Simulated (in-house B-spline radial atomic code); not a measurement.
# Cn²⁵⁺: excited configurations in jj coupling

How much energy does it take to promote electrons of Cn²⁵⁺ to other shells? Each configuration is solved by itself and compared with the reference.

The numbers are computed with in-house B-spline radial atomic code version 1 (Dirac-Hartree-Fock, average of configuration, Fermi nucleus, basis-set limit), except any that are marked as measured or tabulated.

### Step 1. What is computed

* element: copernicium (Z = 112)
* charge: +25
* electrons: 87
* configuration: 1s2 2s2 2p6 3s2 3p6 3d10 4s2 4p6 4d10 4f14 5s2 5p6 5d10 5f-6 5f+1 6s2
* Hamiltonian: Dirac-Coulomb
* nucleus: Fermi, rms radius 6.072 fm

In configurations, a minus sign after the shell means j = l − 1/2 and a plus sign j = l + 1/2; the count of electrons follows.

The configuration is taken from the isoelectronic series, and need not be the lowest at this charge.

Input settings:

```ini
Z = 112
electrons = 87.0
configuration = 1s2 2s2 2p6 3s2 3p6 3d10 4s2 4p6 4d10 4f14 5s2 5p6 5d10 5f-6 5f+1 6s2
hamiltonian = dirac
method = hf
spin_polarised = False
nucleus = fermi
rms_radius = 6.071585889341805
mass_number = 285
atomic_mass = 285.177227
speed_of_light = 137.035999084
```

From the earlier run of the reference: total energy -47091.143913 hartree. Levels, eight at most:

| orbital | occupation | energy (eV) | <r> (bohr) |
| --- | --- | --- | --- |
| 5s1/2 | 2 | -1416.14 | 0.4504 |
| 5p1/2 | 2 | -1303.48 | 0.4579 |
| 5p3/2 | 4 | -1072.72 | 0.5315 |
| 5d3/2 | 4 | -907.79 | 0.5526 |
| 5d5/2 | 6 | -861.43 | 0.5735 |
| 6s1/2 | 2 | -669.93 | 0.8194 |
| 5f5/2 | 6 | -662.57 | 0.6155 |
| 5f7/2 | 1 | -651.25 | 0.6259 |

### Step 2. Run with 1s2 2s2 2p6 3s2 3p6 3d10 4s2 4p6 4d10 4f14 5s2 5p6 5d10 5f-4 5f+2 6s2 9f-1

Input settings:

```ini
Z = 112
electrons = 87.0
configuration = 1s2 2s2 2p6 3s2 3p6 3d10 4s2 4p6 4d10 4f14 5s2 5p6 5d10 5f-4 5f+2 6s2 9f-1
hamiltonian = dirac
method = hf
spin_polarised = False
nucleus = fermi
rms_radius = 6.071585889341805
mass_number = 285
atomic_mass = 285.177227
speed_of_light = 137.035999084
```

Main fields of the result record, rounded:

```text
{
  "status": "converged",
  "iterations": 9,
  "energy [hartree]": {"total": -47071.8405666, "kinetic": 67199.0245561, "nuclear": -128257.469128, "coulomb": 14632.1696327, "exact_exchange": -645.565627057},
  "breit [hartree]": {"gaunt": 88.56661, "retardation": -8.950188, "frequency_dependence": -2.548988},
  "qed [hartree]": {"uehling": -30.98735, "wichmann_kroll": 1.957803},
  "recoil [hartree]": 0.04387781,
  "orbitals [hartree, bohr; first row names the columns]": [
    ["name", "occ", "eps", "<r>"],
    ["1s1/2", 2.0, -7095.484, 0.0098229],
    ["2s1/2", 2.0, -1469.4977, 0.040266],
    ["2p1/2", 2.0, -1430.3303, 0.031272],
    ["2p3/2", 4.0, -1031.7156, 0.044629],
    ["3s1/2", 2.0, -415.3619, 0.10671],
    ["3p1/2", 2.0, -396.54171, 0.098711],
    ["3p3/2", 4.0, -299.46608, 0.1224],
    ["3d3/2", 4.0, -270.4475, 0.10445],
    ["3d5/2", 6.0, -253.88882, 0.11088],
    ["4s1/2", 2.0, -137.53605, 0.22881],
    ["4p1/2", 2.0, -128.32937, 0.2244],
    ["4p3/2", 4.0, -100.30422, 0.26646],
    ["4d3/2", 4.0, -86.05772, 0.25781],
    ["4d5/2", 6.0, -81.478474, 0.26898],
    ["4f5/2", 6.0, -62.858449, 0.24831],
    ["4f7/2", 8.0, -61.456011, 0.25362],
    ["5s1/2", 2.0, -53.125991, 0.44942],
    ["5p1/2", 2.0, -48.912901, 0.45648],
    ["5p3/2", 4.0, -40.47001, 0.52963],
    ["5d3/2", 4.0, -34.197047, 0.54968],
    ["5d5/2", 6.0, -32.712925, 0.57024],
    ["5f5/2", 4.0, -25.2738, 0.60917],
    ["5f7/2", 2.0, -24.913207, 0.61931],
    ["6s1/2", 2.0, -25.401693, 0.81221],
    ["9f5/2", 1.0, -5.359177, 3.4282]
  ],
  "sum_r [bohr^k]": {"-1": 1146.047, "1": 28.73931, "2": 25.57505},
  "energy_minus_base [hartree]": 19.3033461
}
```

It took 1.2 s on 1 thread, shared host.

energy_minus_base is the energy less that of the reference run.

### Step 3. 1s2 2s2 2p6 3s2 3p6 3d10 4s2 4p6 4d10 4f14 5s2 5p6 5d10 5f-1 5f+5 6s2 8f+1

Input settings:

```ini
Z = 112
electrons = 87.0
configuration = 1s2 2s2 2p6 3s2 3p6 3d10 4s2 4p6 4d10 4f14 5s2 5p6 5d10 5f-1 5f+5 6s2 8f+1
hamiltonian = dirac
method = hf
spin_polarised = False
nucleus = fermi
rms_radius = 6.071585889341805
mass_number = 285
atomic_mass = 285.177227
speed_of_light = 137.035999084
```

Result record:

```text
{
  "status": "converged",
  "iterations": 9,
  "energy [hartree]": {"total": -47072.6113761, "kinetic": 67198.2423197, "nuclear": -128262.806283, "coulomb": 14637.6651955, "exact_exchange": -645.712608653},
  "breit [hartree]": {"gaunt": 88.54611, "retardation": -8.95035, "frequency_dependence": -2.54953},
  "qed [hartree]": {"uehling": -30.98758, "wichmann_kroll": 1.957819},
  "recoil [hartree]": 0.04388088,
  "orbitals [hartree, bohr; first row names the columns]": [
    ["name", "occ", "eps", "<r>"],
    ["1s1/2", 2.0, -7095.4386, 0.0098229],
    ["2s1/2", 2.0, -1469.4553, 0.040266],
    ["2p1/2", 2.0, -1430.2865, 0.031272],
    ["2p3/2", 4.0, -1031.6752, 0.044629],
    ["3s1/2", 2.0, -415.31164, 0.10671],
    ["3p1/2", 2.0, -396.45484, 0.098704],
    ["3p3/2", 4.0, -299.43751, 0.1224],
    ["3d3/2", 4.0, -270.3196, 0.10444],
    ["3d5/2", 6.0, -253.89387, 0.11089],
    ["4s1/2", 2.0, -137.47418, 0.2288],
    ["4p1/2", 2.0, -128.24967, 0.22441],
    ["4p3/2", 4.0, -100.24746, 0.26647],
    ["4d3/2", 4.0, -85.971576, 0.25772],
    ["4d5/2", 6.0, -81.431558, 0.26904],
    ["4f5/2", 6.0, -62.705728, 0.24842],
    ["4f7/2", 8.0, -61.458495, 0.25351],
    ["5s1/2", 2.0, -53.054296, 0.44935],
    ["5p1/2", 2.0, -48.716896, 0.45592],
    ["5p3/2", 4.0, -40.46381, 0.52962],
    ["5d3/2", 4.0, -33.842288, 0.54943],
    ["5d5/2", 6.0, -32.817162, 0.56997],
    ["5f5/2", 1.0, -25.118856, 0.60935],
    ["5f7/2", 5.0, -24.887639, 0.61862],
    ["6s1/2", 2.0, -25.316833, 0.8121],
    ["8f7/2", 1.0, -6.9964505, 2.5796]
  ],
  "sum_r [bohr^k]": {"-1": 1146.094, "1": 27.91361, "2": 19.9003},
  "energy_minus_base [hartree]": 18.5325366
}
```

Run time: 1.3 s. Hardware: 1 thread, shared host.

### Step 4. 1s2 2s2 2p6 3s2 3p6 3d10 4s2 4p6 4d10 4f14 5s2 5p6 5d10 5f-2 5f+4 6s2 7f-1

Input settings:

```ini
Z = 112
electrons = 87.0
configuration = 1s2 2s2 2p6 3s2 3p6 3d10 4s2 4p6 4d10 4f14 5s2 5p6 5d10 5f-2 5f+4 6s2 7f-1
hamiltonian = dirac
method = hf
spin_polarised = False
nucleus = fermi
rms_radius = 6.071585889341805
mass_number = 285
atomic_mass = 285.177227
speed_of_light = 137.035999084
```

Result record:

```text
{
  "status": "converged",
  "iterations": 9,
  "energy [hartree]": {"total": -47075.5097071, "kinetic": 67201.5990426, "nuclear": -128285.5013, "coulomb": 14653.5620398, "exact_exchange": -645.169489677},
  "breit [hartree]": {"gaunt": 88.55338, "retardation": -8.950394, "frequency_dependence": -2.54928},
  "qed [hartree]": {"uehling": -30.98737, "wichmann_kroll": 1.957806},
  "recoil [hartree]": 0.04388331,
  "orbitals [hartree, bohr; first row names the columns]": [
    ["name", "occ", "eps", "<r>"],
    ["1s1/2", 2.0, -7095.234, 0.0098229],
    ["2s1/2", 2.0, -1469.2479, 0.040266],
    ["2p1/2", 2.0, -1430.0801, 0.031272],
    ["2p3/2", 4.0, -1031.4668, 0.044629],
    ["3s1/2", 2.0, -415.10674, 0.10671],
    ["3p1/2", 2.0, -396.26367, 0.098707],
    ["3p3/2", 4.0, -299.22529, 0.1224],
    ["3d3/2", 4.0, -270.1441, 0.10444],
    ["3d5/2", 6.0, -253.66878, 0.11089],
    ["4s1/2", 2.0, -137.2793, 0.22881],
    ["4p1/2", 2.0, -128.06117, 0.22441],
    ["4p3/2", 4.0, -100.05268, 0.26648],
    ["4d3/2", 4.0, -85.787352, 0.25777],
    ["4d5/2", 6.0, -81.233301, 0.26904],
    ["4f5/2", 6.0, -62.545275, 0.24839],
    ["4f7/2", 8.0, -61.241671, 0.25357],
    ["5s1/2", 2.0, -52.873888, 0.44944],
    ["5p1/2", 2.0, -48.580706, 0.45616],
    ["5p3/2", 4.0, -40.265027, 0.52975],
    ["5d3/2", 4.0, -33.763886, 0.54965],
    ["5d5/2", 6.0, -32.583259, 0.57027],
    ["5f5/2", 2.0, -24.97926, 0.60899],
    ["5f7/2", 4.0, -24.698576, 0.61933],
    ["6s1/2", 2.0, -25.16154, 0.81269],
    ["7f5/2", 1.0, -9.6484742, 1.8182]
  ],
  "sum_r [bohr^k]": {"-1": 1146.297, "1": 27.15067, "2": 16.14145},
  "energy_minus_base [hartree]": 15.6342056
}
```

Run time: 1.3 s. Hardware: 1 thread, shared host.

### Step 5. Configuration 1s2 2s2 2p6 3s2 3p6 3d10 4s2 4p6 4d10 4f14 5s2 5p6 5d-4 5d+5 5f-2 5f+5 6s2 10d-1

Input settings:

```ini
Z = 112
electrons = 87.0
configuration = 1s2 2s2 2p6 3s2 3p6 3d10 4s2 4p6 4d10 4f14 5s2 5p6 5d-4 5d+5 5f-2 5f+5 6s2 10d-1
hamiltonian = dirac
method = hf
spin_polarised = False
nucleus = fermi
rms_radius = 6.071585889341805
mass_number = 285
atomic_mass = 285.177227
speed_of_light = 137.035999084
```

Result record:

```text
{
  "status": "converged",
  "iterations": 9,
  "energy [hartree]": {"total": -47062.6986951, "kinetic": 67188.7497249, "nuclear": -128222.819158, "coulomb": 14615.1155579, "exact_exchange": -643.744819674},
  "breit [hartree]": {"gaunt": 88.52569, "retardation": -8.945549, "frequency_dependence": -2.54871},
  "qed [hartree]": {"uehling": -30.98821, "wichmann_kroll": 1.957858},
  "recoil [hartree]": 0.04388056,
  "orbitals [hartree, bohr; first row names the columns]": [
    ["name", "occ", "eps", "<r>"],
    ["1s1/2", 2.0, -7095.8009, 0.0098229],
    ["2s1/2", 2.0, -1469.7943, 0.040266],
    ["2p1/2", 2.0, -1430.6416, 0.031272],
    ["2p3/2", 4.0, -1032.0001, 0.044628],
    ["3s1/2", 2.0, -415.57612, 0.1067],
    ["3p1/2", 2.0, -396.73669, 0.098699],
    ["3p3/2", 4.0, -299.69047, 0.12239],
    ["3d3/2", 4.0, -270.61439, 0.10443],
    ["3d5/2", 6.0, -254.14104, 0.11089],
    ["4s1/2", 2.0, -137.71291, 0.2288],
    ["4p1/2", 2.0, -128.50089, 0.22439],
    ["4p3/2", 4.0, -100.48214, 0.26646],
    ["4d3/2", 4.0, -86.225174, 0.25771],
    ["4d5/2", 6.0, -81.65007, 0.26935],
    ["4f5/2", 6.0, -62.973439, 0.24835],
    ["4f7/2", 8.0, -61.685692, 0.25347],
    ["5s1/2", 2.0, -53.244614, 0.44906],
    ["5p1/2", 2.0, -48.965545, 0.4558],
    ["5p3/2", 4.0, -40.581722, 0.5293],
    ["5d3/2", 4.0, -34.12954, 0.54898],
    ["5d5/2", 5.0, -33.001244, 0.56921],
    ["5f5/2", 2.0, -25.332485, 0.60837],
    ["5f7/2", 5.0, -25.011827, 0.61837],
    ["6s1/2", 2.0, -25.481494, 0.81146],
    ["10d3/2", 1.0, -4.7207436, 4.0374]
  ],
  "sum_r [bohr^k]": {"-1": 1145.737, "1": 29.39947, "2": 30.64973},
  "energy_minus_base [hartree]": 28.4452177
}
```

It took 3.3 s on 1 thread, shared host.

### Step 6. The excitation energies

| net move | configuration | energy above the reference (eV) | largest <r> (bohr) |
| --- | --- | --- | --- |
| 4×5f5/2 → 3×5f7/2, 7f5/2 | 1s2 2s2 2p6 3s2 3p6 3d10 4s2 4p6 4d10 4f14 5s2 5p6 5d10 5f-2 5f+4 6s2 7f-1 | 425.43 | 1.82 |
| 5×5f5/2 → 4×5f7/2, 8f7/2 | 1s2 2s2 2p6 3s2 3p6 3d10 4s2 4p6 4d10 4f14 5s2 5p6 5d10 5f-1 5f+5 6s2 8f+1 | 504.30 | 2.58 |
| 2×5f5/2 → 5f7/2, 9f5/2 | 1s2 2s2 2p6 3s2 3p6 3d10 4s2 4p6 4d10 4f14 5s2 5p6 5d10 5f-4 5f+2 6s2 9f-1 | 525.27 | 3.43 |
| 5d5/2, 4×5f5/2 → 10d3/2, 4×5f7/2 | 1s2 2s2 2p6 3s2 3p6 3d10 4s2 4p6 4d10 4f14 5s2 5p6 5d-4 5d+5 5f-2 5f+5 6s2 10d-1 | 774.03 | 4.04 |

What this shows: The energies run from 425.43 eV (4×5f5/2 → 3×5f7/2, 7f5/2) to 774.03 eV (5d5/2, 4×5f5/2 → 10d3/2, 4×5f7/2). 1 of them lies more than 2 % above the ionisation threshold that Koopmans' theorem gives (651.25 eV), where such states can decay by emitting an electron. Two partly filled shells share a symmetry and can mix in the average, which may lower the energy, for: 4×5f5/2 → 3×5f7/2, 7f5/2; 5×5f5/2 → 4×5f7/2, 8f7/2; 2×5f5/2 → 5f7/2, 9f5/2. These are averages over configurations, without correlation, not spectroscopic levels.
